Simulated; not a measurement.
Consider an atomisation energy of CH4N2O, SMILES NC(N)=O (the DFT code, driven from Python).

`ch4n2o.xyz`
```text
8

N    -0.02170    1.08420   -0.20380
C    -0.24700   -0.20360   -0.37270
N     0.28520   -0.92270    0.60640
O    -0.76910   -0.68530   -1.31370
H    -0.60180    1.66750   -0.89910
H    -0.12840    1.48080    0.73380
H     0.33350   -1.91750    0.43780
H     1.24140   -0.56050    0.95560
```

Script `tae.py`:
```python
"""Energy to split CH4N2O into its atoms."""

from collections import Counter

import dft as az


def single_point(molecule, charge=0, unpaired=0):
    calc = (
        molecule.calculation()
        .basis(gaussian="aug-cc-pVDZ")
        .functional("r2scan")
    )
    if charge:
        calc = calc.charge(charge)
    if unpaired:
        calc = calc.spin("collinear", total=unpaired)
    return calc.run(threads=1, pin="off").report["free_energy_ev"]

geometry = az.Crystal.molecule_from_extxyz("ch4n2o.xyz")

# Hund ground states
unpaired = {"N": 3, "C": 2, "O": 2, "H": 1}
counts = Counter(site.symbol for site in geometry.cartesian_sites)
atom_energy = {s: single_point(az.Crystal.molecule().atom(s, (0, 0, 0)), 0, unpaired[s]) for s in counts}
whole = single_point(geometry, 0, 0)
for s, e in atom_energy.items():
    print(f"{s:2s} x{counts[s]}  {e:14.5f} eV")
print(f"CH4N2O: {whole:.5f} eV")
split = sum(counts[s] * e for s, e in atom_energy.items()) - whole
print(f"atomisation energy (no zero-point term): {split:.3f} eV, {split / sum(counts.values()):.3f} eV an atom")
```

What does it cost to take this molecule apart into atoms?

31.675 eV from the electronic energies, without the zero-point term.

What the script printed:

```console
$ python tae.py
N  x2     -1484.95741 eV
C  x1     -1029.34803 eV
O  x1     -2041.92248 eV
H  x4       -13.59129 eV
CH4N2O: -6127.22517 eV
atomisation energy (no zero-point term): 31.675 eV, 3.959 eV an atom
```

Notes:
- Total energies depend on the basis set; only differences at equal settings carry meaning.
- The geometry is a force-field or estimated start, not a minimum of this method, and the basis set is short of its limit. All parts are taken at fixed geometry, without zero-point energy.
- Run time: 8 s on 1 thread of Arm Neoverse V1, on a shared host, peak memory 0.22 GiB.
